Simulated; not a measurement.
# Mg5CdO6: a closer look at a trial structure, part 2 of 2

The task, for Mg5CdO6: get its elastic tensor, locate the band edges and the effective masses and repeat the electronic structure at other levels of theory.

DFT PBE, scalar-relativistic, plane waves, PAW. The steps go on from the part before.

## 5. Level of theory: r2SCAN

Input file input.yaml:

```yaml
crystal:
  lattice:
    - [3.096627658, 0.0, 0.0]
    - [0.0, 3.096627658, 0.0]
    - [0.0, 0.0, 13.1208849557]
  atoms:
    - { symbol: Mg, position: [0.0, 0.0, 0.0] }
    - { symbol: Mg, position: [0.5, 0.5, 0.1587653719] }
    - { symbol: Mg, position: [0.0, 0.0, 0.3200282263] }
    - { symbol: Mg, position: [0.0, 0.0, 0.6799717737] }
    - { symbol: Mg, position: [0.5, 0.5, 0.8412346281] }
    - { symbol: Cd, position: [0.5, 0.5, 0.5] }
    - { symbol: O, position: [0.0, 0.0, 0.1593713479] }
    - { symbol: O, position: [0.5, 0.5, 0.3171829989] }
    - { symbol: O, position: [0.0, 0.0, 0.5] }
    - { symbol: O, position: [0.5, 0.5, 0.6828170011] }
    - { symbol: O, position: [0.0, 0.0, 0.8406286521] }
    - { symbol: O, position: [0.5, 0.5, 0.0] }
basis:
  ecutwfc: 500
kpoints:
  mp_grid: { grid: [10, 10, 2] }
  band_path:
    path:
      - [[0.0, 0.0, 0.0], [0.0, 0.5, 0.0], [0.5, 0.5, 0.0], [0.0, 0.0, 0.0], [0.0, 0.0, 0.5], [0.0, 0.5, 0.5], [0.5, 0.5, 0.5], [0.0, 0.0, 0.5]]
      - [[0.0, 0.5, 0.0], [0.0, 0.5, 0.5]]
      - [[0.5, 0.5, 0.0], [0.5, 0.5, 0.5]]
    npoints: 10
hamiltonian:
  xc: r2scan
scf:
  occupations: { method: gaussian, width: 0.02 }
  n_extra_bands: 30
output:
  forces: true
  stress: true
  eigenvalues: true
  populations: true
  dos: { projected: true, de: 0.02, nscf_kmesh: { grid: [15, 15, 3] } }
  bader: false
  write_density: true
  write_potential: true
  elf: true
  volumetric_format: npy
```

Launch:

```sh
$ dft run input.yaml --threads 1 --pin off --max-ram 2560MiB --backend cpu --events-out ev --progress --plain --runs-dir out
```

Log:

```text
Warning: RAYON_NUM_THREADS=1 ignored (pool sized by the plan → 1); use --threads N
scf.n_extra_bands = 30 over 53 filled bands (N_el = 106.0): the run solves 83 bands
Engine: dft, x86_64-unknown-linux-gnu
Pseudopotentials: kind: paw
Pseudopotential: Mg, paw, valence charge 10, recommended cutoff 500 eV (meta_gga), Mg.paw
Pseudopotential: Cd, paw, valence charge 20, recommended cutoff 500 eV (meta_gga), Cd.paw
Pseudopotential: O, paw, valence charge 6, recommended cutoff 500 eV (meta_gga), O.paw
Functional definition: r2SCAN
  parameter k0 = 0.174
  parameter k1 = 0.065
  parameter a1 = 4.9479
  exchange = r2scan_x(k0 = k0, k1 = k1, a1 = a1)
  correlation = r2scan_c
Crystal: 12 atoms, lattice volume = 125.818 Å³
Basis set: ecut = 500 eV, 3199 PW (Γ), exchange–correlation on 96×96×384 points (64 copies of the dense FFT grid, shifted against one another)
Bands: 83, of which v1, the nominal top of the filled ones, is band 53 counted from 1 (52 counted from 0)
Symmetry: 16 space group operations
Space group: P4/mmm (ITA 123), of the structure as read, at distance tolerance 5.0e-5 Å
k-points: 42 of 200
Non-local potential: Mg, projectors of the file, l = 0: 3, l = 1: 2, l = 2: 1
Non-local potential: Cd, projectors of the file, l = 0: 3, l = 1: 2, l = 2: 2, l = 3: 1
Non-local potential: O, projectors of the file, l = 0: 2, l = 1: 2, l = 2: 1
PAW form: soft (Blöchl's): semilocal exchange-correlation on the pseudo side does not see the compensation charge
PAW frozen core: Mg, regenerated for the run's functional (the file was generated under x = pbe(κ = 0.804, μ = 0.2195149727645171), c = pbe(β = 0.06672455060314922))
PAW frozen core: Cd, regenerated for the run's functional (the file was generated under x = pbe(κ = 0.804, μ = 0.2195149727645171), c = pbe(β = 0.06672455060314922))
PAW frozen core: O, regenerated for the run's functional (the file was generated under x = pbe(κ = 0.804, μ = 0.2195149727645171), c = pbe(β = 0.06672455060314922))
PAW one-centre angular grid: Mg, 302 points (default); XC on 224 Gauss nodes
PAW one-centre angular grid: Cd, 590 points (default); XC on 160 Gauss nodes
PAW one-centre angular grid: O, 302 points (default); XC on 160 Gauss nodes
Initial density: superposition of atomic densities (neutral atoms: chi_scale 0, normalization atom), corrected by the library's trained network
Initial wavefunctions: pseudopotential atomic-orbital guess
Functional: x = r2scan, c = r2scan; τ floored in thin density (d = 2e-4 eV/Å³)
SCF iter   1: F=—  HF=-21326.999855 eV  |F-HF|=—  |Δ(HF+E_count)|=         —  Δρ=1.05e-2  dr2=9.97e-2  dr2_τ=3.66e-1  ethr=1.77e-3  ⟨swp⟩=5.8  Hψ=14218  notcnv=0  defer=429
preconditioner: auto → Resta (q_TF=auto, 2.651 Å⁻¹)  ε∞=2.6  [insulator: Δε(μ)=2.079 eV  Ē_g=20.084 eV  σ=0.020 eV  W_gap=1.00  n_scr=38 (ndim 8)  ℏωp=25.2 eV  f_vac=0.000  D(μ)=0.00/eV (n_scr^D=0)  ε∞_Penn≈2.6]
SCF iter   2: F=—  HF=-21327.384882 eV  |F-HF|=—  |Δ(HF+E_count)|=   3.85e-1  Δρ=5.50e-3  dr2=2.34e-2  dr2_τ=2.37e-3  ethr=9.41e-5  ⟨swp⟩=3.0  Hψ=6222  notcnv=0  defer=1033
SCF iter   3: F=—  HF=-21327.384450 eV  |F-HF|=—  |Δ(HF+E_count)|=   4.32e-4  Δρ=1.94e-3  dr2=2.51e-3  dr2_τ=4.58e-4  ethr=2.21e-5  ⟨swp⟩=2.0  Hψ=3435  notcnv=0  defer=1033
SCF iter   4: F=—  HF=-21327.384374 eV  |F-HF|=—  |Δ(HF+E_count)|=   7.60e-5  Δρ=8.94e-4  dr2=8.57e-4  dr2_τ=1.56e-4  ethr=2.37e-6  ⟨swp⟩=2.0  Hψ=3894  notcnv=0  defer=1033
SCF iter   5: F=—  HF=-21327.384207 eV  |F-HF|=—  |Δ(HF+E_count)|=   1.67e-4  Δρ=1.33e-4  dr2=1.27e-5  dr2_τ=2.28e-6  ethr=8.08e-7  ⟨swp⟩=2.0  Hψ=3711  notcnv=0  defer=1033
SCF iter   6: F=—  HF=-21327.384220 eV  |F-HF|=—  |Δ(HF+E_count)|=   1.36e-5  Δρ=6.54e-5  dr2=3.21e-6  dr2_τ=6.49e-7  ethr=1.19e-8  ⟨swp⟩=2.0  Hψ=3765  notcnv=0  defer=1033
SCF iter   7: F=—  HF=-21327.384221 eV  |F-HF|=—  |Δ(HF+E_count)|=   2.61e-7  Δρ=1.26e-5  dr2=1.22e-7  dr2_τ=1.17e-8  ethr=3.03e-9  ⟨swp⟩=2.0  Hψ=3487  notcnv=0  defer=1033
SCF iter   8: F=-21327.384221 eV  HF=-21327.384221 eV  |F-HF|=4.70e-9  |Δ(HF+E_count)|=   2.60e-8  Δρ=3.32e-6  dr2=9.39e-9  dr2_τ=1.82e-9  ethr=9.43e-11  ⟨swp⟩=15.0  Hψ=25438  notcnv=0
SCF 1 converged in 8 iterations: F = -21327.384221 eV  dr2 = 9.39e-9
NSCF: frozen V_eff on 93 k-points
NSCF: frozen V_eff on 72 k-points
SCF converged after 8 iterations
Free energy (F): -21327.384221 eV
Harris-Foulkes:  -21327.384221 eV  (|F-HF|=4.70e-9)
Internal energy: -21327.384221 eV  (E = F + TS)
E sigma→0 (E₀):  -21327.384221 eV
Fermi energy:    10.372733 eV
--- Per-component energies (eV) ---
  E_band       = -2026.479044
  E_kinetic    = 1957.417490
  E_local      = -11977.675766  (includes V_loc(G=0)·N_el)
  E_nonlocal   = 797.214141
  E_hartree    = 4609.949484
  E_xc         = -755.253765
  E_vxc        = -1092.787849  (∫ρ·V_xc dr)
  E_paw        = -6549.409773  (= ΣΔE_a)
  E_vpaw       = -1002.715419  (= ΣTr[D̂ρ^β])
  E_aug_tail   = 0.006457  (compensation charges beyond the density's cutoff)
  E_vtau       = 72.164175  (kinetic-family band-sum trace: ∫τ·v_τ [+ j·A + Jᵃ·Aᵃ] dr)
  E_ewald      = -9408.745031
  E_core_change = -0.887457  (= ΣΔE_core)
  E_smearing   = -0.000000  (= −TS)
  E_closure    = 0.000000  (closes the sum)
  Σ components = -21327.384221   (vs F -21327.384221, Δ=0.00e0)
--- Forces (eV/Å), atoms counted from 1 ---
  atom   1  Mg     0.00000000     0.00000000     0.00000000
  atom   2  Mg     0.00000000     0.00000000     0.00596800
  atom   3  Mg     0.00000000     0.00000000    -0.06482815
  atom   4  Mg     0.00000000     0.00000000     0.06482815
  atom   5  Mg    -0.00000000     0.00000000    -0.00596800
  atom   6  Cd     0.00000000     0.00000000     0.00000000
  atom   7  O      0.00000000     0.00000000     0.00080433
  atom   8  O      0.00000000     0.00000000     0.04028814
  atom   9  O     -0.00000000    -0.00000000     0.00000000
  atom  10  O      0.00000000     0.00000000    -0.04028814
  atom  11  O      0.00000000     0.00000000    -0.00080433
  atom  12  O      0.00000000     0.00000000     0.00000000
  max |Σ_I F_I| component: 3.04e-18 eV/Å
--- Stress (GPa, compression-positive) ---
       -5.119941       0.000000       0.000000
        0.000000      -5.119941       0.000000
        0.000000       0.000000      -5.084272
  P = ⅓ Tr σ = -5.1081 GPa (-51.081 kbar)
--- Band table (eV; the first three rows and the last of 42) ---
  k-point 0: bands = ["-94.1740", "-67.6502", "-67.6502", "-67.1979", "-67.1411", "-67.1409", "-54.4202", "-54.3547", "-54.3547", "-32.7717", "-32.7715", "-32.7413", "-32.7413", "-32.7413", "-32.7413", "-32.3104", "-32.3104", "-32.2988", "-32.2516", "-32.2516", "-32.2503", "-32.2503", "-32.2389", "-32.2312", "-10.0538", "-9.7354", "-9.5293", "-9.1588", "-8.8103", "-8.5670", "1.4440", "2.0585", "2.3130", "2.3130", "2.5130", "4.1254", "4.6596", "5.1378", "6.3095", "6.4077", "6.4077", "6.5812", "6.7246", "6.7246", "6.9273", "6.9273", "7.2822", "7.2822", "7.6621", "7.6621", "7.7804", "7.9402", "7.9402", "11.3735", "13.9305", "14.2709", "16.2141", "16.9342", "17.8353", "18.0053", "18.4837", "19.5163", "19.9507", "21.0937", "21.7066", "22.2911", "22.7630", "24.3967", "24.3967", "24.4958", "24.4958", "25.3738", "25.3738", "25.5877", "25.5877", "25.6388", "25.6865", "25.9102", "26.3168", "26.3168", "26.7889", "26.7889", "26.9964"]
  k-point 1: bands = ["-94.1740", "-67.6502", "-67.6501", "-67.1979", "-67.1411", "-67.1409", "-54.4202", "-54.3547", "-54.3547", "-32.7717", "-32.7715", "-32.7413", "-32.7413", "-32.7413", "-32.7413", "-32.3104", "-32.3104", "-32.2988", "-32.2516", "-32.2516", "-32.2503", "-32.2503", "-32.2389", "-32.2312", "-10.0444", "-9.7795", "-9.4639", "-9.2002", "-8.7977", "-8.5690", "1.4440", "2.0589", "2.3130", "2.3130", "2.5130", "4.1627", "4.5291", "5.3995", "5.8376", "6.4147", "6.4147", "6.6891", "6.6891", "6.9800", "6.9800", "7.2268", "7.2514", "7.2514", "7.3991", "7.6689", "7.6689", "7.9401", "7.9401", "11.5369", "13.3177", "15.2706", "15.5295", "17.0873", "17.8324", "18.0498", "18.4868", "19.5386", "19.8652", "20.9835", "21.5037", "23.0642", "23.4422", "23.6592", "24.2531", "24.2531", "24.8696", "24.8696", "24.9225", "24.9841", "24.9841", "25.7685", "25.7685", "26.3036", "26.3036", "26.7807", "26.7807", "28.1214", "28.1379"]
  k-point 2: bands = ["-94.1739", "-67.6500", "-67.6500", "-67.1977", "-67.1409", "-67.1408", "-54.4200", "-54.3570", "-54.3545", "-32.7715", "-32.7713", "-32.7440", "-32.7440", "-32.7410", "-32.7410", "-32.3135", "-32.3099", "-32.2989", "-32.2536", "-32.2532", "-32.2513", "-32.2501", "-32.2380", "-32.2314", "-9.9932", "-9.6800", "-9.4792", "-9.1258", "-8.7896", "-8.5605", "1.4552", "2.0420", "2.1730", "2.2978", "2.3185", "4.2796", "4.6862", "4.9682", "5.8847", "6.1380", "6.3682", "6.6225", "6.7719", "6.8162", "6.8329", "6.9517", "7.3236", "7.3826", "7.5391", "7.6523", "7.6689", "7.7843", "7.9177", "11.7845", "14.2102", "14.4749", "16.4407", "17.0289", "17.9860", "18.3005", "18.6957", "19.5811", "19.9743", "20.9894", "21.4987", "22.1823", "22.1886", "23.5370", "24.4127", "24.6239", "24.6342", "24.7977", "25.2937", "25.3482", "25.4676", "26.0177", "26.0997", "26.3299", "26.4129", "26.4778", "26.6181", "26.6676", "28.1837"]
  k-point 41: bands = ["-94.1716", "-67.6472", "-67.6472", "-67.1947", "-67.1381", "-67.1381", "-54.4168", "-54.3760", "-54.3760", "-32.7670", "-32.7668", "-32.7632", "-32.7632", "-32.7632", "-32.7632", "-32.3342", "-32.3342", "-32.2879", "-32.2739", "-32.2739", "-32.2711", "-32.2711", "-32.2345", "-32.2333", "-9.4869", "-8.6241", "-8.6156", "-8.5627", "-8.5448", "-8.5097", "1.8381", "1.8381", "2.2310", "2.9070", "3.4248", "4.1820", "4.1820", "4.3145", "4.3145", "4.9976", "4.9976", "5.3824", "5.3824", "6.1467", "6.2269", "6.2269", "6.3443", "6.3984", "6.5112", "6.5567", "6.7216", "6.7216", "6.9158", "15.1836", "17.6397", "18.1938", "18.1938", "18.3714", "18.7716", "18.8900", "18.8900", "19.1409", "19.1409", "19.8593", "20.2095", "20.2206", "20.2206", "20.8027", "20.8027", "21.2090", "21.2090", "22.0010", "23.0401", "24.9625", "25.6903", "25.7894", "25.7894", "26.5103", "27.0472", "27.4282", "27.4282", "29.6996", "29.6996"]
--- Löwdin populations: 12 sites ---
  site symbol       q [e]
     0     Mg      8.4471
     1     Mg      8.4477
     2     Mg      8.4573
     3     Mg      8.4573
     4     Mg      8.4477
     5     Cd     18.5663
     6      O      7.4075
     7      O      7.3824
     8      O      7.2814
     9      O      7.3824
    10      O      7.4075
    11      O      7.4077
  spilling = 0.008562 (of n_electrons = 106.000000)
```

Wall time 79 s (1 thread of Intel Xeon 6975P-C (Granite Rapids), shared host); peak memory 1.1 GiB.

Site by site:

```tsv
atom	Löwdin electrons
Mg1	8.45
Mg2	8.45
Mg3	8.46
Mg4	8.46
Mg5	8.45
Cd6	18.57
O7	7.41
O8	7.38
O9	7.28
O10	7.38
O11	7.41
O12	7.41
```

The Löwdin counts miss 0.91 of the 106 electrons, which the atomic orbitals do not span, so they are no charges.

From bands.tsv, the levels nearest the gap at the path's corners, in eV from the valence-band top:

```tsv
point	band 50	band 51	band 52	band 53	band 54	band 55	band 56	band 57
Γ	-1.71	-1.59	-1.43	-1.43	2.00	4.56	4.90	6.84
X	-1.99	-1.98	-1.40	0.00	5.69	6.15	6.81	7.31
M	-2.75	-2.63	-2.63	-2.50	5.80	8.13	8.98	8.98
Γ	-1.71	-1.59	-1.43	-1.43	2.00	4.56	4.90	6.84
Z	-1.70	-1.70	-1.43	-1.43	2.17	3.95	5.90	6.16
R	-1.99	-1.98	-1.32	0.00	5.67	6.08	6.96	7.46
A	-2.81	-2.65	-2.65	-2.46	5.81	8.27	8.82	8.82
Z	-1.70	-1.70	-1.43	-1.43	2.17	3.95	5.90	6.16
X	-1.99	-1.98	-1.40	0.00	5.69	6.15	6.81	7.31
R	-1.99	-1.98	-1.32	0.00	5.67	6.08	6.96	7.46
M	-2.75	-2.63	-2.63	-2.50	5.80	8.13	8.98	8.98
A	-2.81	-2.65	-2.65	-2.46	5.81	8.27	8.82	8.82
```

Highest filled and lowest empty level along the path:

```
distance (1/Å)  highest filled (eV)  lowest empty (eV)
          0.00                -1.43               2.00
          0.41                -1.49               3.32
          0.81                -0.24               5.21
          1.22                -0.44               6.03
          1.62                -1.87               6.54
          2.03                -2.50               5.80
          2.60                -1.36               5.97
          3.18                -1.50               2.80
          3.51                -1.43               2.02
          3.61                -1.43               2.10
          3.70                -1.43               2.17
          4.11                -1.49               3.33
          4.51                -0.24               5.23
          4.92                -0.44               6.02
          5.33                -1.92               6.54
          5.73                -2.46               5.81
          6.31                -1.35               5.98
          6.88                -1.43               2.85
          7.19                 0.00               5.69
          7.29                 0.00               5.68
          7.38                 0.00               5.67
          7.45                -2.50               5.80
          7.55                -2.47               5.81
          7.65                -2.46               5.81
```

States per cell in windows of 1 eV, from dos.tsv and pdos.tsv (zero at the valence-band top):

| from | to | total | Mg 3s | Cd 4d | O 2p |
| --- | --- | --- | --- | --- | --- |
| -8 | -7 | 7.22 | 0.04 | 6.42 | 0.66 |
| -7 | -6 | 0.93 | 0.00 | 0.82 | 0.08 |
| -6 | -5 | 1.71 | 0.23 | 0.09 | 1.31 |
| -5 | -4 | 8.77 | 0.82 | 0.43 | 6.96 |
| -4 | -3 | 5.94 | 0.21 | 0.17 | 5.24 |
| -3 | -2 | 13.62 | 0.10 | 0.20 | 12.93 |
| -2 | -1 | 5.45 | 0.01 | 0.26 | 5.06 |
| -1 | 0 | 0.50 | 0.00 | 0.10 | 0.39 |
| 0 | 1 | 0.00 | 0.00 | 0.00 | 0.00 |
| 1 | 2 | 0.00 | 0.00 | 0.00 | 0.00 |
| 2 | 3 | 0.16 | 0.03 | 0.00 | 0.03 |
| 3 | 4 | 0.25 | 0.04 | 0.00 | 0.06 |
| 4 | 5 | 0.51 | 0.15 | 0.00 | 0.11 |
| 5 | 6 | 1.20 | 0.43 | 0.00 | 0.21 |
| 6 | 7 | 2.16 | 0.71 | 0.00 | 0.30 |
| 7 | 8 | 2.86 | 1.05 | 0.00 | 0.29 |

A further 62 or so states lie below the table's range.

Density in a lattice plane of the grid's cell (edges 3.10 and 13.12 Å, at 0.500 of the third edge), which holds Mg and Cd and O.

Ten even steps from '0' (0.05 e/Å³) to '9' (28.24 e/Å³):
```
000000
000000
001910
000100
000000
000200
000100
000000
000100
003930
000100
000000
000100
000200
000000
000100
001910
000000
000000
001210
```
Columns run along the first of these edges and rows up along the second, over one cell in 6 and 20 even steps from the bottom left corner. Atoms in the plane (fractional): Mg at (0.50, 0.16), Mg at (0.50, 0.84), Cd at (0.50, 0.50), O at (0.50, 0.32), O at (0.50, 0.68), O at (0.50, 0.00).

ELF in the same plane.

Values, 12 rows by 6 columns:
```
0.04 0.08 0.24 0.27 0.24 0.08
0.07 0.02 0.38 0.19 0.38 0.02
0.04 0.18 0.57 0.66 0.57 0.18
0.07 0.58 0.80 0.44 0.80 0.58
0.04 0.07 0.11 0.13 0.11 0.07
0.07 0.19 0.58 0.92 0.58 0.19
0.04 0.07 0.11 0.13 0.11 0.07
0.07 0.58 0.80 0.44 0.80 0.58
0.04 0.18 0.57 0.66 0.57 0.18
0.07 0.02 0.38 0.19 0.38 0.02
0.04 0.08 0.24 0.27 0.24 0.08
0.07 0.59 0.79 0.20 0.79 0.59
```
Columns run along the first of these edges and rows up along the second, over one cell in 6 and 12 even steps from the bottom left corner. Atoms in the plane (fractional): Mg at (0.50, 0.16), Mg at (0.50, 0.84), Cd at (0.50, 0.50), O at (0.50, 0.32), O at (0.50, 0.68), O at (0.50, 0.00).

Both are smooth fields of the valence electrons: close to the nuclei they are not physical.

Maxima of ELF outside the ion cores: 0.84 in the shell around O, 0.6 Å from O.

## 6. Comparison of the levels of theory

```tsv
level	gap (eV)	pressure (GPa)	CPU time	against the first
PBE	1.41	0.0	45 s	× 1
r2SCAN	2.00	-5.1	79 s	× 1.8
```

All at the geometry relaxed with the first.

## 7. Summary of results

This closing draws on all 2 parts.

| quantity | value |
| --- | --- |
| gap over the zone | 1.41 eV, indirect |
| valence top, conduction bottom (fractional k) | (0.000, -0.500, 0.253), (0.000, 0.000, 0.000) |
| hole masses | 0.32 to 18.87 m0 along the directions sampled |
| electron masses | 0.32 to 0.46 m0 along the directions sampled |
| gap (r2SCAN) | 2.00 eV, indirect on the path |

What this shows: The curvatures give 0.32 to 0.46 m0 for electrons and 0.32 to 18.87 m0 for holes. These cover the sampled directions only. The gap runs from 1.41 eV with PBE to 2.00 eV with r2SCAN. At this fixed cell r2SCAN gives -5.1 GPa, so it would relax to a smaller volume.
